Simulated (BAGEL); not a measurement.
**C2H3ClSi (SMILES ClC1=C[SiH2]1), step by step**

We compute a single-point energy (HF/def2-SV(P)), then a single-point energy (NEVPT2(2,2)/def2-SV(P)), then the energy (CASPT2(2,2)/def2-SV(P)) of C2H3ClSi. 

The calculation is run with BAGEL 1.2.2.

1 further run of the same task is left out (set aside as unsound or not needed).

## Step 1: The system as given

C2H3ClSi has 7 atoms, charge 0, and is taken as a singlet. As SMILES, `ClC1=C[SiH2]1`. The Si4–H6 distance was set to 2.001 Å, away from the relaxed value. At this shape a bond of the SMILES string is far longer than usual.

Bond lengths: Cl1–C2 1.700 Å, C2–C3 1.327 Å, C2–Si4 1.804 Å, C3–Si4 1.819 Å, C3–H5 1.082 Å, Si4–H7 1.482 Å. Angles: Cl1–C2–C3 135.8°, Cl1–C2–Si4 155.1°, C3–C2–Si4 69.2°, C2–C3–Si4 67.9°, C2–Si4–C3 43.0°, C2–C3–H5 137.0°, Si4–C3–H5 155.1°, C2–Si4–H7 121.6°, C3–Si4–H7 121.6°. A long bond or contact: Si4–H6 2.001 Å.

## Step 2: A single-point energy at HF/def2-SV(P) (density fitting with svp-jkfit) (run 1)

Contents of calc.json:

```json
{ "bagel" : [

{
  "title" : "molecule",
  "basis" : "def2-sv_p_.json",
  "df_basis" : "svp-jkfit",
  "angstrom" : false,
  "geometry" : [
    { "atom" : "Cl", "xyz" : [ -1.77832110, -5.08747343,  0.32279735 ] },
    { "atom" : "C", "xyz" : [ -0.24537527, -2.30315096, -0.14642165 ] },
    { "atom" : "C", "xyz" : [  2.01246951, -1.37737413,  0.42711023 ] },
    { "atom" : "Si", "xyz" : [  0.07984660,  0.89332078, -1.28422575 ] },
    { "atom" : "H", "xyz" : [  3.69564856, -2.02706197,  1.38879185 ] },
    { "atom" : "H", "xyz" : [ -1.58321255,  3.80080615,  0.47016386 ] },
    { "atom" : "H", "xyz" : [  0.52147559,  1.45003410, -3.99352609 ] }
  ]
},
{ "title" : "hf" },
{ "title" : "print", "file" : "orbitals.molden", "orbitals" : true }

]}
```

The basis set def2-SV(P) is read from a file made from the Basis Set Exchange's data (not shown).

The run is started by

```bash
$ BAGEL_NUM_THREADS=1 BAGEL calc.json > calc.out
```

The log of the run:

```text
* using 1 threads per process

  ===============================================================
  ===============================================================

  *** Geometry ***

  { "atom" : "Cl", "xyz" : [     -1.778321,     -5.087473,      0.322797 ] },
  { "atom" : "C", "xyz" : [     -0.245375,     -2.303151,     -0.146422 ] },
  { "atom" : "C", "xyz" : [      2.012470,     -1.377374,      0.427110 ] },
  { "atom" : "Si", "xyz" : [      0.079847,      0.893321,     -1.284226 ] },
  { "atom" : "H", "xyz" : [      3.695649,     -2.027062,      1.388792 ] },
  { "atom" : "H", "xyz" : [     -1.583213,      3.800806,      0.470164 ] },
  { "atom" : "H", "xyz" : [      0.521476,      1.450034,     -3.993526 ] },

  Number of auxiliary basis functions:      460

  Since a DF basis is specified, we compute 2- and 3-index integrals:
    o Being stored without compression. Storage requirement is 0.018 GB

  Number of basis functions:       70
  Number of electrons      :       46

    * METHOD: MOLECULE                             0.18

  *** RHF ***

  === Nuclear Repulsion ===
   178.1117279030

      * DIIS with orbital gradients will be used.

  === RHF iteration (def2-sv_p_.json) ===
      0       -825.37681411          0.01311748           0.05
      1       -825.45468973          0.00679702           0.05
      2       -825.47283049          0.00150858           0.05
      3       -825.47475039          0.00037787           0.05
      4       -825.47486351          0.00014437           0.05
      5       -825.47488745          0.00006810           0.05
      6       -825.47489188          0.00002850           0.05
      7       -825.47489289          0.00000949           0.05
      8       -825.47489301          0.00000403           0.05
      9       -825.47489302          0.00000216           0.05
     10       -825.47489303          0.00000074           0.05
     11       -825.47489303          0.00000029           0.05
     12       -825.47489303          0.00000015           0.05
     13       -825.47489303          0.00000004           0.05
     14       -825.47489303          0.00000002           0.05
     15       -825.47489303          0.00000001           0.05
    * SCF iteration converged.

    * Permanent dipole moment:
           (   -0.472525,    -0.161823,     0.250441) a.u.

    * METHOD: HF                                   0.93

    * METHOD: PRINT                                0.01

  ===============================================================
```

Wall time 1.2 s (1 thread of Arm Neoverse V1, shared host); peak memory 0.14 GiB.

## Step 3: A single-point energy at NEVPT2(2,2)/def2-SV(P) (density fitting with svp-jkfit) (run 2)

Contents of calc.json:

```json
{ "bagel": [

{
  "title": "molecule",
  "basis": "def2-sv_p_.json",
  "df_basis": "svp-jkfit",
  "geometry": [
    { "atom": "Cl", "xyz": [    -1.77832110,    -5.08747343,     0.32279735 ] },
    { "atom": "C", "xyz": [    -0.24537527,    -2.30315096,    -0.14642165 ] },
    { "atom": "C", "xyz": [     2.01246951,    -1.37737413,     0.42711023 ] },
    { "atom": "Si", "xyz": [     0.07984660,     0.89332078,    -1.28422575 ] },
    { "atom": "H", "xyz": [     3.69564856,    -2.02706197,     1.38879185 ] },
    { "atom": "H", "xyz": [    -1.58321255,     3.80080615,     0.47016386 ] },
    { "atom": "H", "xyz": [     0.52147559,     1.45003410,    -3.99352609 ] }
  ]
},

{
  "title": "hf"
},

{
  "title": "nevpt2",
  "nstate": 1,
  "nact": 2,
  "nclosed": 22,
  "nspin": 0,
  "active": [21, 24],
  "maxiter": 200,
  "natocc": true,
  "ncore": 12
},

{
  "title": "print",
  "file": "orbitals.molden",
  "orbitals": true
}

]}
```

The basis set def2-SV(P) is read from a file made from the Basis Set Exchange's data (not shown).

The run is started by

```bash
$ BAGEL_NUM_THREADS=1 BAGEL calc.json > calc.out
```

The log of the run:

```text
* using 1 threads per process

  ===============================================================
  ===============================================================

  *** Geometry ***

  { "atom" : "Cl", "xyz" : [     -1.778321,     -5.087473,      0.322797 ] },
  { "atom" : "C", "xyz" : [     -0.245375,     -2.303151,     -0.146422 ] },
  { "atom" : "C", "xyz" : [      2.012470,     -1.377374,      0.427110 ] },
  { "atom" : "Si", "xyz" : [      0.079847,      0.893321,     -1.284226 ] },
  { "atom" : "H", "xyz" : [      3.695649,     -2.027062,      1.388792 ] },
  { "atom" : "H", "xyz" : [     -1.583213,      3.800806,      0.470164 ] },
  { "atom" : "H", "xyz" : [      0.521476,      1.450034,     -3.993526 ] },

  Number of auxiliary basis functions:      460

  Since a DF basis is specified, we compute 2- and 3-index integrals:
    o Being stored without compression. Storage requirement is 0.018 GB

  Number of basis functions:       70
  Number of electrons      :       46

    * METHOD: MOLECULE                             0.19

  *** RHF ***

  === Nuclear Repulsion ===
   178.1117279030

      * DIIS with orbital gradients will be used.

  === RHF iteration (def2-sv_p_.json) ===
      0       -825.37681411          0.01311748           0.05
      1       -825.45468973          0.00679702           0.04
      2       -825.47283049          0.00150858           0.04
[... 12 lines of this table left out ...]
     15       -825.47489303          0.00000001           0.05
    * SCF iteration converged.

    * Permanent dipole moment:
           (   -0.472525,    -0.161823,     0.250441) a.u.

    * METHOD: HF                                   0.87

    * freezing 12 orbitals
  ---------------------------
      CASSCF calculation
  ---------------------------

    ==== Active orbitals : =====
         Orbital 21
         Orbital 24
    ============================

    * nstate   :      1
    * nclosed  :     22
    * nact     :      2
    * nvirt    :     46
  === CASSCF iteration (def2-sv_p_.json) ===

    * Using the second-order algorithm

      0  0      -825.47574450     2.26e-04      0.02

      1  0      -825.49791975     1.70e-03      0.24
[... 17 lines of this table left out ...]
     10  0      -825.50084258     5.20e-09      0.19

    * Second-order optimization converged. *

     guess   0:   closed 1.                   open ..

  === FCI iteration ===

      0  0      -825.47407025     7.04e-02      0.00
      1  0      -825.50083985     5.92e-04      0.00
      2  0 *    -825.50084258     1.16e-15      0.00

     * ci vector, state   0, <S^2> = 0.0000
       2.     0.9824153438
       .2    -0.1867085756

  === DF-NEVPT2 calculation ===

    * 3-index integral transformation done
    * assembly done

      NEVPT2 correlation energy:   -0.4502836583      0.09

          (+0)     -0.4214234952
          (+0)'    -0.0041193001
          (+1)     -0.0082958487
          (+1)'    -0.0000000000
          (+2)     -0.0002619640
          (-1)     -0.0138677717
          (-1)'     0.0000000000
          (-2)     -0.0023152786

      NEVPT2 total energy:       -825.9511262430

    * METHOD: NEVPT2                               2.71

    * METHOD: PRINT                                0.01

  ===============================================================
```

Run time: 3.9 s. Hardware: 1 thread of Arm Neoverse V1, shared host; peak memory 0.14 GiB.

## Step 4: The energy at CASPT2(2,2)/def2-SV(P) (density fitting with svp-jkfit) (run 3)

Contents of input.json:

```json
{ "bagel": [

{
  "title": "molecule",
  "basis": "def2-sv_p_.json",
  "df_basis": "svp-jkfit",
  "geometry": [
    { "atom": "Cl", "xyz": [ -1.77832110, -5.08747343,  0.32279735 ] },
    { "atom": "C", "xyz": [ -0.24537527, -2.30315096, -0.14642165 ] },
    { "atom": "C", "xyz": [  2.01246951, -1.37737413,  0.42711023 ] },
    { "atom": "Si", "xyz": [  0.07984660,  0.89332078, -1.28422575 ] },
    { "atom": "H", "xyz": [  3.69564856, -2.02706197,  1.38879185 ] },
    { "atom": "H", "xyz": [ -1.58321255,  3.80080615,  0.47016386 ] },
    { "atom": "H", "xyz": [  0.52147559,  1.45003410, -3.99352609 ] }
  ]
},
{ "title": "hf" },
{ "title": "casscf", "nstate": 1, "nact": 2, "nclosed": 22, "active": [21, 24], "maxiter": 200, "natocc": true },
{ "title": "print", "file": "orbitals.molden", "orbitals": true },
{ "title": "smith", "method": "caspt2", "ms": true, "xms": true, "sssr": true, "shift": 0.2, "shift_imag": true, "ncore": 12 }

]}
```

The basis set def2-SV(P) is read from a file made from the Basis Set Exchange's data (not shown).

The run is started by

```bash
$ BAGEL_NUM_THREADS=1 BAGEL input.json > input.out
```

The log of the run:

```text
* using 1 threads per process

  ===============================================================
  ===============================================================

  *** Geometry ***

  { "atom" : "Cl", "xyz" : [     -1.778321,     -5.087473,      0.322797 ] },
  { "atom" : "C", "xyz" : [     -0.245375,     -2.303151,     -0.146422 ] },
  { "atom" : "C", "xyz" : [      2.012470,     -1.377374,      0.427110 ] },
  { "atom" : "Si", "xyz" : [      0.079847,      0.893321,     -1.284226 ] },
  { "atom" : "H", "xyz" : [      3.695649,     -2.027062,      1.388792 ] },
  { "atom" : "H", "xyz" : [     -1.583213,      3.800806,      0.470164 ] },
  { "atom" : "H", "xyz" : [      0.521476,      1.450034,     -3.993526 ] },

  Number of auxiliary basis functions:      460

  Since a DF basis is specified, we compute 2- and 3-index integrals:
    o Being stored without compression. Storage requirement is 0.018 GB

  Number of basis functions:       70
  Number of electrons      :       46

    * METHOD: MOLECULE                             0.18

  *** RHF ***

[... 11 lines left out ...]
    * SCF iteration converged.
[... 1 line left out ...]
    * Permanent dipole moment:
[... 27 lines left out ...]
    * Second-order optimization converged. *
[... 9 lines left out ...]
     * ci vector, state   0, <S^2> = 0.0000
[... 16 lines left out ...]
    * Zeroth order energy : state  0       -0.7983178326
[... 3 lines left out ...]
      -------------------------------------------  CASPT2 iteration  ---------------------------------------------------
       #      aibj      arbs      arbi      airj      risj      airs      arst      rist         Etot      error   time
      ------------------------------------------------------------------------------------------------------------------

       0  -0.41954  -0.00297  -0.01437  -0.00919  -0.00041  -0.00359  -0.00000  -0.00000   -0.4500730  0.0010258   0.04
       1  -0.41972  -0.00299  -0.01440  -0.00937  -0.00044  -0.00367   0.00000  -0.00000   -0.4505952  0.0001776   0.03
       2  -0.41972  -0.00299  -0.01441  -0.00937  -0.00044  -0.00367  -0.00000  -0.00000   -0.4506094  0.0000389   0.03
       3  -0.41972  -0.00299  -0.01441  -0.00937  -0.00044  -0.00367  -0.00000  -0.00000   -0.4506100  0.0000083   0.03
       4  -0.41972  -0.00299  -0.01441  -0.00937  -0.00044  -0.00367   0.00000  -0.00000   -0.4506100  0.0000015   0.04
       5  -0.41972  -0.00299  -0.01441  -0.00937  -0.00044  -0.00367  -0.00000  -0.00000   -0.4506100  0.0000003   0.04

      ------------------------------------------------------------------------------------------------------------------

    * CASPT2 energy : state  0     -825.9547820302
        w/o shift correction       -825.9514525888
        reference weight              0.8473073909

    * METHOD: SMITH                                0.36

  ===============================================================
```

Run time: 4.2 s. Hardware: 1 thread of Arm Neoverse V1, shared host; peak memory 0.14 GiB.

## Step 5: Results

| quantity | value |
| --- | --- |
| run 1, HF/def2-SV(P): total energy | -825.47489 Eh |
| run 1, HF/def2-SV(P): dipole moment | 1.42 D |
| run 1, HF/def2-SV(P): HOMO energy | -10.22 eV |
| run 1, HF/def2-SV(P): LUMO energy | 2.84 eV |
| run 1, HF/def2-SV(P): HOMO–LUMO gap | 13.06 eV |
| run 2, NEVPT2(2,2)/def2-SV(P): total energy | -825.95113 Eh |
| run 3, CASPT2(2,2)/def2-SV(P): total energy | -825.95478 Eh |
